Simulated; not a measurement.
# An Al vacancy in wurtzite AlN, 95 atoms, charge −3, part 4 of 4

unnamed code, PAW. The steps go on from the part before.

## (5) Single point with HSE06

Input file in.yaml:

```yaml
crystal:
  lattice:
    - [9.341448, 0.000000, 0.000000]
    - [0.000000, 10.786575, 0.000000]
    - [0.000000, 0.000000, 9.967057]
  atoms:
    - { symbol: Al, position: [0.173250, 0.087924, 0.250266] }
    - { symbol: Al, position: [0.166223, 0.082827, 0.751399] }
    - { symbol: Al, position: [0.010852, 0.336740, 0.250642] }
    - { symbol: Al, position: [0.998086, 0.333853, 0.749012] }
    - { symbol: Al, position: [0.501121, 0.083740, 0.248605] }
    - { symbol: Al, position: [0.499632, 0.083338, 0.749093] }
    - { symbol: Al, position: [0.416064, 0.375752, 0.330184] }
    - { symbol: Al, position: [0.333460, 0.333560, 0.740397] }
    - { symbol: Al, position: [0.168186, 0.583688, 0.248346] }
    - { symbol: Al, position: [0.165900, 0.582650, 0.748805] }
    - { symbol: Al, position: [0.001124, 0.834731, 0.249029] }
    - { symbol: Al, position: [0.998959, 0.832273, 0.748990] }
    - { symbol: Al, position: [0.836371, 0.085227, 0.250323] }
    - { symbol: Al, position: [0.832895, 0.083805, 0.747205] }
    - { symbol: Al, position: [0.678984, 0.332685, 0.239409] }
    - { symbol: Al, position: [0.663389, 0.333682, 0.749176] }
    - { symbol: Al, position: [0.505373, 0.592924, 0.238444] }
    - { symbol: Al, position: [0.498503, 0.580983, 0.748608] }
    - { symbol: Al, position: [0.333852, 0.835169, 0.249548] }
    - { symbol: Al, position: [0.332687, 0.832791, 0.747233] }
    - { symbol: Al, position: [0.836264, 0.583241, 0.247501] }
    - { symbol: Al, position: [0.830505, 0.581282, 0.744848] }
    - { symbol: Al, position: [0.669866, 0.834657, 0.249352] }
    - { symbol: Al, position: [0.665929, 0.832057, 0.746176] }
    - { symbol: Al, position: [0.998896, 0.167512, 0.498267] }
    - { symbol: Al, position: [0.001975, 0.168229, 0.000334] }
    - { symbol: Al, position: [0.330690, 0.163013, 0.501436] }
    - { symbol: Al, position: [0.335016, 0.169817, 0.006572] }
    - { symbol: Al, position: [0.159941, 0.416499, 0.501458] }
    - { symbol: Al, position: [0.171837, 0.415768, 0.006480] }
    - { symbol: Al, position: [0.996287, 0.664833, 0.498078] }
    - { symbol: Al, position: [0.001375, 0.666026, 0.998820] }
    - { symbol: Al, position: [0.662757, 0.169897, 0.495481] }
    - { symbol: Al, position: [0.668824, 0.165396, 0.997677] }
    - { symbol: Al, position: [0.499294, 0.416122, 0.985930] }
    - { symbol: Al, position: [0.334095, 0.662215, 0.495372] }
    - { symbol: Al, position: [0.332622, 0.669021, 0.997466] }
    - { symbol: Al, position: [0.164282, 0.915246, 0.499117] }
    - { symbol: Al, position: [0.167408, 0.918318, 0.000477] }
    - { symbol: Al, position: [0.819129, 0.412627, 0.493381] }
    - { symbol: Al, position: [0.837516, 0.416711, 0.997795] }
    - { symbol: Al, position: [0.656993, 0.658949, 0.493263] }
    - { symbol: Al, position: [0.669158, 0.668500, 0.996008] }
    - { symbol: Al, position: [0.499207, 0.914741, 0.497916] }
    - { symbol: Al, position: [0.500823, 0.917782, 0.998805] }
    - { symbol: Al, position: [0.831684, 0.915587, 0.498738] }
    - { symbol: Al, position: [0.834693, 0.917569, 0.998482] }
    - { symbol: N, position: [0.002758, 0.168243, 0.191176] }
    - { symbol: N, position: [0.999923, 0.166280, 0.690006] }
    - { symbol: N, position: [0.339430, 0.160872, 0.192131] }
    - { symbol: N, position: [0.332010, 0.161117, 0.692641] }
    - { symbol: N, position: [0.169152, 0.423231, 0.192874] }
    - { symbol: N, position: [0.160690, 0.418396, 0.692318] }
    - { symbol: N, position: [0.000796, 0.669873, 0.189320] }
    - { symbol: N, position: [0.997743, 0.666452, 0.689203] }
    - { symbol: N, position: [0.670517, 0.163356, 0.186231] }
    - { symbol: N, position: [0.666387, 0.165968, 0.688376] }
    - { symbol: N, position: [0.516988, 0.425263, 0.181180] }
    - { symbol: N, position: [0.500105, 0.416974, 0.722088] }
    - { symbol: N, position: [0.331984, 0.671455, 0.185875] }
    - { symbol: N, position: [0.332169, 0.666805, 0.688219] }
    - { symbol: N, position: [0.166661, 0.917971, 0.190816] }
    - { symbol: N, position: [0.164691, 0.915583, 0.690434] }
    - { symbol: N, position: [0.843208, 0.418765, 0.186285] }
    - { symbol: N, position: [0.830485, 0.414989, 0.686918] }
    - { symbol: N, position: [0.675292, 0.671839, 0.184814] }
    - { symbol: N, position: [0.664405, 0.666180, 0.686392] }
    - { symbol: N, position: [0.503246, 0.914689, 0.189644] }
    - { symbol: N, position: [0.499717, 0.915729, 0.689083] }
    - { symbol: N, position: [0.835617, 0.918815, 0.189468] }
    - { symbol: N, position: [0.833007, 0.916142, 0.689604] }
    - { symbol: N, position: [0.162966, 0.079790, 0.441273] }
    - { symbol: N, position: [0.167042, 0.083552, 0.941642] }
    - { symbol: N, position: [0.992905, 0.333749, 0.441178] }
    - { symbol: N, position: [0.002674, 0.333547, 0.939567] }
    - { symbol: N, position: [0.499118, 0.080121, 0.440444] }
    - { symbol: N, position: [0.501648, 0.083374, 0.939184] }
    - { symbol: N, position: [0.316601, 0.325517, 0.468010] }
    - { symbol: N, position: [0.329973, 0.330935, 0.938280] }
    - { symbol: N, position: [0.162814, 0.584167, 0.440261] }
    - { symbol: N, position: [0.167476, 0.584214, 0.938979] }
    - { symbol: N, position: [0.997720, 0.831813, 0.439967] }
    - { symbol: N, position: [0.000850, 0.833325, 0.939838] }
    - { symbol: N, position: [0.832373, 0.081389, 0.440990] }
    - { symbol: N, position: [0.836354, 0.082895, 0.938171] }
    - { symbol: N, position: [0.663666, 0.326503, 0.423485] }
    - { symbol: N, position: [0.673434, 0.330830, 0.942688] }
    - { symbol: N, position: [0.492804, 0.587534, 0.422823] }
    - { symbol: N, position: [0.500649, 0.589906, 0.942277] }
    - { symbol: N, position: [0.330730, 0.833341, 0.440583] }
    - { symbol: N, position: [0.333341, 0.835894, 0.938159] }
    - { symbol: N, position: [0.829849, 0.581939, 0.438154] }
    - { symbol: N, position: [0.834574, 0.583662, 0.936280] }
    - { symbol: N, position: [0.666397, 0.831212, 0.439946] }
    - { symbol: N, position: [0.668299, 0.835230, 0.937202] }
  symmetry: { detect: false }
kpoints:
  mp_grid: { grid: [1, 1, 1], shift: [0.25, 0.25, 0.25] }
hamiltonian:
  xc: hse06
total_charge: -3
scf:
  occupations: { method: fermi_dirac, width: 0.01 }
output:
  forces: true
  eigenvalues: true
  populations: true
  charged_corrections: { epsilon: 8.5 }
  eigenstates: { kpoints: [[0.25, 0.25, 0.25]], e_range: [-6.0, 6.0], localisation: true }
```

Run with:

```sh
dft run in.yaml --threads 4 --pin off --max-ram 42750MiB --runs-dir r --events-out ev --progress --plain --backend cuda --devices 0, --max-vram 37GiB
```

Standard output:

```text
Pseudopotentials: kind: paw
Functional definition: HSE06
  parameter a = 0.25
  parameter omega = 0.11/bohr
  exchange = pbe_x - a*pbe_x_sr(omega) + a*exact_x_sr(omega)
  correlation = pbe_c
Crystal: 95 atoms, lattice volume = 1004.303 Å³
Basis set: ecut = 420 eV, 19611 PW (Γ), exchange–correlation on 128×150×144 points (8 copies of the dense FFT grid, shifted against one another)
Bands: 287, of which v1, the nominal top of the filled ones, is band 192 counted from 1 (191 counted from 0)
Symmetry: 1 space group operations
k-points: 1
Non-local potential: Al, projectors of the file, l = 0: 2, l = 1: 2, l = 2: 1
Non-local potential: N, projectors of the file, l = 0: 2, l = 1: 2, l = 2: 1
PAW form: soft (Blöchl's): semilocal exchange-correlation on the pseudo side does not see the compensation charge
PAW frozen core: Al, regenerated for the run's functional, and the local potential with it (the file was generated under x = pbe(κ = 0.804, μ = 0.2195149727645171), c = pbe(β = 0.06672455060314922))
PAW frozen core: N, regenerated for the run's functional, and the local potential with it (the file was generated under x = pbe(κ = 0.804, μ = 0.2195149727645171), c = pbe(β = 0.06672455060314922))
PAW one-centre angular grid: Al, 110 points (default); XC on 64 Gauss nodes
PAW one-centre angular grid: N, 110 points (default); XC on 64 Gauss nodes
Initial density: superposition of atomic densities (neutral atoms scaled as one to the charged cell's electrons: chi_scale 0, normalization atom), corrected by the library's trained network
Initial wavefunctions: pseudopotential atomic-orbital guess
Functional: x = pbe(κ = 0.804, μ = 0.2195149727645171), c = pbe(β = 0.06672455060314922), warm-up for x = pbe(κ = 0.804, μ = 0.2195149727645171) + 0.25 (exact − pbe) at short range (hse, ω = 0.20786987370883472 Å⁻¹), c = pbe(β = 0.06672455060314922); HSE06 as pw.x's `hse` composes it (authors' and Libxc's form: `xc: wpbeh`)
SCF iter   1: F=—  HF=-43791.148592 eV  |F-HF|=—  |Δ(HF+E_count)|=         —  Δρ=9.53e-3  dr2=1.25e0  ethr=1.77e-3  ⟨swp⟩=18.0  Hψ=1752  notcnv=0
preconditioner: auto → none  [insulator: Δε(μ)=3.897 eV  Ē_g=12.997 eV  σ=0.010 eV  W_gap=1.00  n_scr=218 (ndim 8)  ℏωp=23.0 eV  f_vac=0.000  D(μ)=0.00/eV (n_scr^D=0)]
iter 2 solved again at ethr=2.79e-5 eV; its pass at ethr=3.26e-4 eV (dr2=1.07e-1 eV) is discarded
SCF iter   2: F=—  HF=-43790.832570 eV  |F-HF|=—  |Δ(HF+E_count)|=   3.16e-1  Δρ=2.14e-3  dr2=9.73e-2  ethr=2.79e-5  ⟨swp⟩=13.0  Hψ=1509  notcnv=0  defer=7
eigensolver tolerance schedule: the retry pair's looser diagonalisation over-reported the residual by 0.10 of it (diagonalisation noise at 0.11 of the residual, at the tolerance the schedule requests for it); recorded, not acted on — ethr = c·dr2/N_el stays at c = 1.0e-1
SCF iter   3: F=—  HF=-43790.812306 eV  |F-HF|=—  |Δ(HF+E_count)|=   2.03e-2  Δρ=6.67e-4  dr2=8.50e-3  ethr=2.53e-5  ⟨swp⟩=7.0  Hψ=780  notcnv=0  defer=2
SCF iter   4: F=—  HF=-43790.811377 eV  |F-HF|=—  |Δ(HF+E_count)|=   9.29e-4  Δρ=3.01e-4  dr2=1.54e-3  ethr=2.21e-6  ⟨swp⟩=8.0  Hψ=966  notcnv=0  defer=13
SCF iter   5: F=-43790.810939 eV  HF=-43790.810953 eV  |F-HF|=1.34e-5  |Δ(HF+E_count)|=   4.25e-4  Δρ=8.11e-5  dr2=3.87e-5  ethr=4.02e-7  ⟨swp⟩=6.0  Hψ=702  notcnv=0  defer=4
SCF 1 stopped early in 5 iterations: F = -43790.810939 eV  dr2 = 3.87e-5
Initial density: handed on by an earlier stage of this run
Initial wavefunctions: those handed on with the density
Functional: x = pbe(κ = 0.804, μ = 0.2195149727645171) + 0.25 (exact − pbe) at short range (hse, ω = 0.20786987370883472 Å⁻¹), c = pbe(β = 0.06672455060314922); HSE06 as pw.x's `hse` composes it (authors' and Libxc's form: `xc: wpbeh`)
Exchange kernel: α = 0.2500, screened, ω = 0.2079 Å⁻¹, Wigner–Seitz truncation, v(0) = 904.2111 eV·Å³, q-mesh 1×1×1, nearest image of the exchange supercell L = 9.34 Å, pair-density grid 45×54×48, without the augmentation charges, whose exchange is taken in its separable form (sized by the pseudopotential files, 64×75×72 at the most)
Frozen-core exchange: fock
SCF iter   1: F=—  HF=-43812.436181 eV  |F-HF|=—  |Δ(HF+E_count)|=         —  Δρ=6.32e-3  dr2=2.04e-1  ethr=1.01e-7  ⟨swp⟩=20.0  Hψ=2160  notcnv=2
preconditioner: auto → none  [insulator: Δε(μ)=4.961 eV  Ē_g=15.047 eV  σ=0.010 eV  W_gap=1.00  n_scr=218 (ndim 8)  ℏωp=23.0 eV  f_vac=0.000  D(μ)=0.00/eV (n_scr^D=0)]
SCF iter   2: F=—  HF=-43812.363778 eV  |F-HF|=—  |Δ(HF+E_count)|=   7.24e-2  Δρ=2.90e-3  dr2=5.82e-2  ethr=1.01e-7  ⟨swp⟩=6.0  Hψ=1245  notcnv=0
SCF iter   3: F=—  HF=-43812.352652 eV  |F-HF|=—  |Δ(HF+E_count)|=   1.11e-2  Δρ=1.19e-3  dr2=3.79e-2  ethr=1.01e-7  ⟨swp⟩=6.0  Hψ=1262  notcnv=0
SCF iter   4: F=—  HF=-43812.476675 eV  |F-HF|=—  |Δ(HF+E_count)|=   1.24e-1  Δρ=6.10e-4  dr2=4.29e-3  ethr=1.01e-7  ⟨swp⟩=9.0  Hψ=1381  notcnv=0  defer=1
SCF iter   5: F=—  HF=-43812.475682 eV  |F-HF|=—  |Δ(HF+E_count)|=   9.92e-4  Δρ=1.20e-4  dr2=3.75e-4  ethr=1.01e-7  ⟨swp⟩=5.0  Hψ=829  notcnv=0
SCF iter   6: F=—  HF=-43812.477963 eV  |F-HF|=—  |Δ(HF+E_count)|=   2.28e-3  Δρ=2.10e-4  dr2=5.92e-4  ethr=2.93e-8  ⟨swp⟩=8.0  Hψ=1023  notcnv=0
SCF iter   7: F=-43812.477805 eV  HF=-43812.477819 eV  |F-HF|=1.41e-5  |Δ(HF+E_count)|=   1.44e-4  Δρ=3.18e-5  dr2=2.24e-5  ethr=2.93e-8  ⟨swp⟩=4.0  Hψ=707  notcnv=0
SCF 2 stopped early in 7 iterations: F = -43812.477805 eV  dr2 = 2.24e-5
  Residual-converged pass: ⟨swp⟩=4.0  Hψ=681  notcnv=0  max |occ|·‖R‖ = 6.1e-6 eV (tolerance 6.7e-6 eV)  dr2=2.27e-5  dr2_onsite=5.94e-7  max |Δocc| = 0.0e0
[... from here the SCF cycle lines were not kept, up to the last twenty ...]
hybrid outer 1: dexx = +1.390e-1 eV, tail = 1.02e-4 eV
SCF iter   1: F=—  HF=-43812.477401 eV  |F-HF|=—  |Δ(HF+E_count)|=         —  Δρ=1.96e-5  dr2=4.17e-6  ethr=1.33e-7  ⟨swp⟩=20.0  Hψ=884  notcnv=1
preconditioner: auto → none  [insulator: Δε(μ)=4.923 eV  Ē_g=15.056 eV  σ=0.010 eV  W_gap=1.00  n_scr=218 (ndim 8)  ℏωp=23.0 eV  f_vac=0.000  D(μ)=0.00/eV (n_scr^D=0)]
SCF iter   2: F=—  HF=-43812.477402 eV  |F-HF|=—  |Δ(HF+E_count)|=   1.07e-6  Δρ=9.29e-6  dr2=6.85e-7  ethr=9.17e-10  ⟨swp⟩=4.0  Hψ=780  notcnv=0
SCF iter   3: F=—  HF=-43812.477404 eV  |F-HF|=—  |Δ(HF+E_count)|=   1.41e-6  Δρ=7.47e-6  dr2=6.00e-7  ethr=1.26e-10  ⟨swp⟩=7.0  Hψ=902  notcnv=0  defer=15
SCF iter   4: F=—  HF=-43812.477403 eV  |F-HF|=—  |Δ(HF+E_count)|=   1.25e-7  Δρ=1.75e-6  dr2=5.14e-8  ethr=1.26e-10  ⟨swp⟩=7.0  Hψ=619  notcnv=0  defer=3
SCF iter   5: F=-43812.477403 eV  HF=-43812.477403 eV  |F-HF|=1.15e-9  |Δ(HF+E_count)|=   7.01e-9  Δρ=6.52e-7  dr2=4.30e-9  ethr=9.30e-12  ⟨swp⟩=7.0  Hψ=706  notcnv=0  defer=3
SCF 3 converged in 5 iterations: F = -43812.477403 eV  dr2 = 4.30e-9
  Residual-converged pass: ⟨swp⟩=2.0  Hψ=479  notcnv=0  max |occ|·‖R‖ = 1.9e-6 eV (tolerance 3.1e-6 eV)  dr2=4.37e-9  dr2_onsite=2.45e-10  max |Δocc| = 0.0e0
hybrid outer 2: dexx = +1.492e-6 eV, tail = 1.43e-8 eV, Δε = 1.65e-3 eV (about 2.26e-5 eV left of the loop's levels), ΔF = 2.71e-3 eV/Å (tail 2.07e-4)
NSCF: frozen V_eff on 1 k-points
hybrid SCF converged: 2 outer / 12 inner (+5 warm-up), last move |dexx| = 1.49e-6 eV, tail = 1.43e-8 eV
Stability not checked: this state was not tested for a lower state beside it, because the functional holds exact exchange (a hybrid, or Hartree-Fock), whose exchange loop this test does not read (fock_operator; see scf.lower_state_search)
Free energy (F): -43812.477403 eV
Harris-Foulkes:  -43812.477403 eV  (|F-HF|=1.15e-9)
Internal energy: -43812.477403 eV  (E = F + TS)
E sigma→0 (E₀):  -43812.477403 eV
Fermi energy:    9.728737 eV
--- Per-component energies (eV) ---
  E_band       = 131.675150
  E_kinetic    = 7690.617877
  E_local      = -10918.249458  (includes V_loc(G=0)·N_el)
  E_nonlocal   = 2602.788302
  E_hartree    = 3807.559836
  E_xc         = -3952.997396
  E_vxc        = -4175.507780  (∫ρ·V_xc dr)
  E_exx        = -861.010817  (= α·E_x^exact, valence–valence)
  E_paw        = -28181.368627  (= ΣΔE_a)
  E_vpaw       = -961.076245  (= ΣTr[D̂ρ^β])
  E_aug_tail   = 0.004633  (compensation charges beyond the density's cutoff)
  E_ewald      = -13996.650840
  E_core_change = -3.170899  (= ΣΔE_core)
  E_smearing   = -0.000000  (= −TS)
  E_closure    = -0.000014  (closes the sum)
  E_deformation_potential = -50.694661  (in the stress; not in F)
  Σ components = -43812.477403   (vs F -43812.477403, Δ=0.00e0)
--- Forces (eV/Å), atoms counted from 1 ---
  atom   1  Al     0.04364552     0.02084916    -0.01292585
  atom   2  Al     0.02966116     0.02406490     0.00031467
[... 4 atoms left out ...]
  atom   7  Al     0.01211323    -0.01042047     0.09914226
  atom   8  Al     0.08329356     0.04838622     0.02781153
[... 6 atoms left out ...]
  atom  15  Al    -0.00116727     0.02798462     0.06698336
  atom  16  Al    -0.08848965     0.05695560     0.00857650
  atom  17  Al     0.01354415    -0.02664268     0.07367159
  atom  18  Al    -0.00184993    -0.11258066     0.01008799
[... 8 atoms left out ...]
  atom  27  Al    -0.03384610     0.10621284     0.03235429
[... 22 atoms left out ...]
  atom  50  N      0.01653217    -0.18168036    -0.04677864
[... 1 atom left out ...]
  atom  52  N     -0.16188302     0.10991183    -0.04941060
[... 5 atoms left out ...]
  atom  58  N     -0.05831537    -0.02282944     0.20269371
  atom  59  N      0.01462898     0.00996022     0.10706459
[... 18 atoms left out ...]
  atom  78  N      0.01770391     0.01368980    -0.26404207
[... 7 atoms left out ...]
  atom  86  N      0.13861587    -0.09384529    -0.06290760
[... 1 atom left out ...]
  atom  88  N     -0.00804016     0.16590458    -0.05986608
[... 7 atoms left out ...]
  max |Σ_I F_I| component: 5.96e-4 eV/Å
--- Charged-cell corrections in eV (Makov–Payne, q = -3.000 e, ε = 8.500) ---
  F (periodic)     = -43812.477403  (uncorrected; the corrections below are reported, never added to it)
  E_corr1          = +2.148417  (monopole, q²α_M/2εL)
  F Makov-Payne    = -43810.328986  (F + E_corr1; no measured alignment; for a localised charge, not one spread in a band: unchecked)
--- Band table (eV) ---
  k-point 0: bands = [... 180 lower levels ..., "5.4982", "5.5229", "5.6022", "5.6432", "5.6976", "5.7721", "5.8944", "6.1116", "6.5612", "6.6519", "6.8285", "7.2670", "12.1904", "12.4285", "12.5906", "12.6341", "12.7200", "12.7999", "12.8761", "12.9577", "13.0671", "13.1647", "13.2443", "13.3379", ... 83 higher levels ...]
--- Löwdin populations: 95 sites ---
  site symbol       q [e]
     0     Al      1.8907
     1     Al      1.8825
[... 4 atoms left out ...]
     6     Al      1.8301
     7     Al      1.8641
[... 6 atoms left out ...]
    14     Al      1.9081
    15     Al      1.8874
    16     Al      1.9083
[... 41 atoms left out ...]
    58      N      6.1171
[... 18 atoms left out ...]
    77      N      6.1245
[... 7 atoms left out ...]
    85      N      6.0650
[... 1 atom left out ...]
    87      N      6.0661
[... 7 atoms left out ...]
  spilling = 0.009228 (of n_electrons = 384.000000)
```

Run time: 34 s. Hardware: 1 × NVIDIA H100 80GB HBM3 with 4 threads of AMD EPYC 7R13, shared host; peak host memory 2.9 GiB.

Top filled level 7.267 eV, lowest empty level 12.190 eV: 4.92 eV apart at the single k point (¼, ¼, ¼).

Frontier states and how far they spread:

| level (eV) | spin | filling | atoms sharing it | main element | its share | largest atom |
| --- | --- | --- | --- | --- | --- | --- |
| -0.44 | both | 2.00 | 8.6 | N | 0.88 | N78 (0.27) |
| 0.00 | both | 2.00 | 4.2 | N | 0.88 | N59 (0.44) |
| 4.92 | both | 0.00 | 41.8 | N | 0.53 | Al7 (0.11) |
| 5.16 | both | 0.00 | 51.4 | Al | 0.57 | – |
| 5.32 | both | 0.00 | 63.5 | Al | 0.54 | – |
| 5.37 | both | 0.00 | 84.7 | Al | 0.57 | – |
| 5.45 | both | 0.00 | 74.6 | Al | 0.58 | – |

## (6) What came out

The summary covers parts 1 to 4.

| level | time | top filled to lowest empty (eV) |
| --- | --- | --- |
| PBEsol, relaxation | 16 s (GPU) | 3.49 |
| HSE06 | 35 s (GPU) | 4.87 |
| HSE06, at the band's top | 34 s (GPU) | 4.92 |

| quantity | value |
| --- | --- |
| relaxation | 5 recorded steps, 2.82 eV gained |
| largest shift | 0.30 Å (N59) |
| barrier forwards, backwards | 2.31, 2.30 eV |
| jump | Al by 2.99 Å |
| band iterations | 10 |
| top less start by HSE06 | 2.52 eV |

**In words.** The relaxation lowers the energy by 2.82 eV; the largest shift is 0.30 Å (N59). The PBEsol barrier is 2.31 eV forwards and 2.30 eV back, about 89 times kT at 300 K, without charge corrections. The cell's size and k points aren't converged for it. The top is a first-order saddle. On the same two geometries HSE06 gives 2.52 eV. At the same k points, PBEsol gives a spacing 1.38 eV smaller than the 4.87 eV of HSE06. In a defect cell this spacing can involve defect levels, so it need not be the gap.
